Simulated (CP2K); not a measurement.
**CH2AlBrClI (SMILES [AlH2][C](Cl)(Br)I): MNDOD**

What is the vertical ionisation energy of CH2AlBrClI at MNDOD? 

Program for the calculation: CP2K 2026.2.

### 1 The structure to begin with

CH2AlBrClI: 7 atoms, total charge 0, spin state singlet. SMILES: `[AlH2][C](Cl)(Br)I`. The shape comes from a force field and isn't a relaxed structure. This is one conformer, not always the lowest.

Bond lengths: Al1–C2 1.961 Å, C2–Cl3 1.806 Å, C2–Br4 1.956 Å, C2–I5 2.139 Å, Al1–H6 1.674 Å, Al1–H7 1.569 Å. Angles: Al1–C2–Cl3 110.4°, Al1–C2–Br4 108.6°, Al1–C2–I5 110.0°, Cl3–C2–Br4 111.3°, Cl3–C2–I5 109.3°, Br4–C2–I5 107.2°, C2–Al1–H6 118.2°, C2–Al1–H7 123.2°, H6–Al1–H7 118.6°.

### 2 The energy at MNDOD

The input, gas.inp:

```
&GLOBAL
    PROJECT_NAME gas
    RUN_TYPE ENERGY
    PRINT_LEVEL MEDIUM
&END GLOBAL

&FORCE_EVAL
    METHOD QS
    &DFT
        &QS
            METHOD MNDOD
            EPS_DEFAULT 1.0E-10
            &SE
                &COULOMB
                    CUTOFF [angstrom] 50
                    RC_RANGE [angstrom] 0
                &END COULOMB
                &EXCHANGE
                    CUTOFF [angstrom] 50
                    RC_RANGE [angstrom] 0
                &END EXCHANGE
            &END SE
        &END QS
        &POISSON
            PERIODIC NONE
            POISSON_SOLVER ANALYTIC
        &END POISSON
        &SCF
            SCF_GUESS ATOMIC
            EPS_SCF 1.0E-06
            MAX_SCF 100
            ADDED_MOS 2
            &DIAGONALIZATION
                ALGORITHM STANDARD
            &END DIAGONALIZATION
            &MIXING
                METHOD DIRECT_P_MIXING
                ALPHA 0.4
            &END MIXING
        &END SCF
        &PRINT
            &MOMENTS
                PERIODIC F
                REFERENCE COM
                MAX_MOMENT 1
            &END MOMENTS
            &MO ON
                ENERGIES T
                OCCUPATION_NUMBERS T
                NDIGITS 6
                &EACH
                    QS_SCF 0
                &END EACH
                ADD_LAST NUMERIC
            &END MO
            &HIRSHFELD OFF
            &END HIRSHFELD
        &END PRINT
    &END DFT
    &SUBSYS
        &CELL
            ABC 19.1 19.9 20.3
            PERIODIC NONE
        &END CELL
        &COORD
            Al     8.799250    10.457700    10.854200
            C      9.618950     9.632200     9.275900
            Cl     8.367250     9.298600     8.017200
            Br    10.524650     7.990000     9.830800
            I     11.109850    10.933100     8.462300
            H      7.990150    11.910000    10.656300
            H      8.842350     9.810600    12.282800
        &END COORD
    &END SUBSYS
&END FORCE_EVAL
```

The run is started by

```console
$ OMP_NUM_THREADS=1 cp2k.psmp -i gas.inp -o gas.out
```

Standard output:

```text
CP2K| version string:                                       CP2K version 2026.2
[...]
 GLOBAL| Method name                                                        CP2K
[...]
 GLOBAL| Run type                                                         ENERGY
[...]
                             - Atoms:                                          7
[...]
                             - Spherical basis functions:                     42
[...]
 Number of electrons:                                                         30
[...]
     1 P_Mix/Diag. 0.40E+00    0.0     0.64875302       -31.3174914754 -3.13E+01
[...]
    19 DIIS/Diag.  0.70E-07    0.0     0.00000040       -34.8564717063 -4.41E-13
  *** SCF run converged in    19 steps ***
  Core-core repulsion energy [eV]:                           1730.68628982852510
  Core Hamiltonian energy [eV]:                             -1533.55996001711287
  Two-electron integral energy [eV]:                        -2291.23832259364963
  Electronic energy [eV]:                                   -2679.17912131393769
  Total energy [eV]:                                         -948.49283148541258
  Atomic reference energy [eV]:                               949.23483094736173
  Heat of formation [kcal/mol]:                                17.11091543921717
[...]
 SE_DIPOLE| Moment [Debye]         -0.04531961       0.00694657      -0.29929709
 SE_DIPOLE| Derivative [a.u.]       0.00000000       0.00000000       0.00000000
 ENERGY| Total FORCE_EVAL ( QS ) energy [hartree]            -34.856471706303289
[...]
```

It took 0.89 s on 1 thread of Intel Xeon 6975P-C (Granite Rapids), shared host; peak memory 0.19 GiB.

### 3 The doublet cation, same level

The input, qs.inp:

```
&GLOBAL
    PROJECT_NAME qs
    RUN_TYPE ENERGY
    PRINT_LEVEL MEDIUM
&END GLOBAL

&FORCE_EVAL
    METHOD QUICKSTEP
    &DFT
        CHARGE 1
        MULTIPLICITY 2
        UNRESTRICTED_KOHN_SHAM T
        # Quickstep
        &QS
            METHOD MNDOD
            EPS_DEFAULT 1.0E-10
            &SE
                &COULOMB
                    CUTOFF [angstrom] 50
                    RC_RANGE [angstrom] 0
                &END COULOMB
                &EXCHANGE
                    CUTOFF [angstrom] 50
                    RC_RANGE [angstrom] 0
                &END EXCHANGE
            &END SE
        &END QS
        &POISSON
            PERIODIC NONE
            POISSON_SOLVER ANALYTIC
        &END POISSON
        # SCF settings
        &SCF
            SCF_GUESS ATOMIC
            EPS_SCF 1.0E-06
            MAX_SCF 40
            &OT
                MINIMIZER CG
                PRECONDITIONER FULL_SINGLE_INVERSE
            &END OT
            &OUTER_SCF
                EPS_SCF 1.0E-06
                MAX_SCF 10
            &END OUTER_SCF
        &END SCF
        # extra output
        &PRINT
            &MOMENTS
                PERIODIC F
                REFERENCE COM
                MAX_MOMENT 1
            &END MOMENTS
            &MO_CUBES
                NLUMO 3
                NHOMO -1
                WRITE_CUBE F
            &END MO_CUBES
            &HIRSHFELD OFF
            &END HIRSHFELD
        &END PRINT
    &END DFT
    # atoms, cell and kinds
    &SUBSYS
        &CELL
            ABC 19.1 19.9 20.3
            PERIODIC NONE
        &END CELL
        &COORD
            Al     8.799250    10.457700    10.854200
            C      9.618950     9.632200     9.275900
            Cl     8.367250     9.298600     8.017200
            Br    10.524650     7.990000     9.830800
            I     11.109850    10.933100     8.462300
            H      7.990150    11.910000    10.656300
            H      8.842350     9.810600    12.282800
        &END COORD
    &END SUBSYS
&END FORCE_EVAL
```

The run is started by

```console
$ OMP_NUM_THREADS=1 cp2k.psmp qs.inp > qs.out
```

Standard output:

```text
CP2K| version string:                                       CP2K version 2026.2
[...]
 GLOBAL| Method name                                                        CP2K
[...]
 GLOBAL| Run type                                                         ENERGY
[...]
                             - Atoms:                                          7
[...]
                             - Spherical basis functions:                     42
[...]
 Number of electrons:                                                         15
[...]
     1 OT CG       0.80E-01    0.0     0.08103572       -31.5483247030 -3.15E+01
[...]
    22 OT CG       0.55E+00    0.0     0.00000088       -34.5073281211 -5.42E-10
  *** SCF run converged in    22 steps ***
  Core-core repulsion energy [eV]:                           1730.68628982852510
  Core Hamiltonian energy [eV]:                             -1483.29220950545323
  Two-electron integral energy [eV]:                        -2372.77246338357190
  Electronic energy [eV]:                                   -2669.67844119723895
  Total energy [eV]:                                         -938.99215136871419
  Atomic reference energy [eV]:                               949.23483094736173
  Heat of formation [kcal/mol]:                               236.20182106444386
[...]
 SE_DIPOLE| Moment [Debye]         -1.92999661      -2.91102258       1.39253677
 SE_DIPOLE| Derivative [a.u.]       0.00000000       0.00000000       0.00000000
 *** WARNING in qs_scf_post_se.F:140 :: Printing of MO cube files not ***
 *** implemented for Semi-Empirical method.                           ***
 ENERGY| Total FORCE_EVAL ( QS ) energy [hartree]            -34.507328121148603
[...]
```

Wall time 1.8 s (1 thread of Intel Xeon 6975P-C (Granite Rapids), shared host); peak memory 0.19 GiB.

### 4 Outcome

At MNDOD:

| quantity | value |
| --- | --- |
| singlet CH2AlBrClI: total energy | -34.85647 Eh |
| singlet CH2AlBrClI: dipole moment | 0.30 D |
| singlet CH2AlBrClI: HOMO energy | -9.82 eV |
| singlet CH2AlBrClI: LUMO energy | -1.29 eV |
| singlet CH2AlBrClI: HOMO–LUMO gap | 8.53 eV |
| singlet CH2AlBrClI: heat of formation | 17.1 kcal/mol |
| doublet cation: total energy | -34.50733 Eh |
| doublet cation: heat of formation | 236.2 kcal/mol |
| vertical ionisation energy (to the doublet cation) | 9.501 eV |

In words: The vertical ionisation energy comes to 9.50 eV (219 kcal/mol). Mulliken charges (doublet cation) run from -0.44 on C2 to +0.86 on I5.
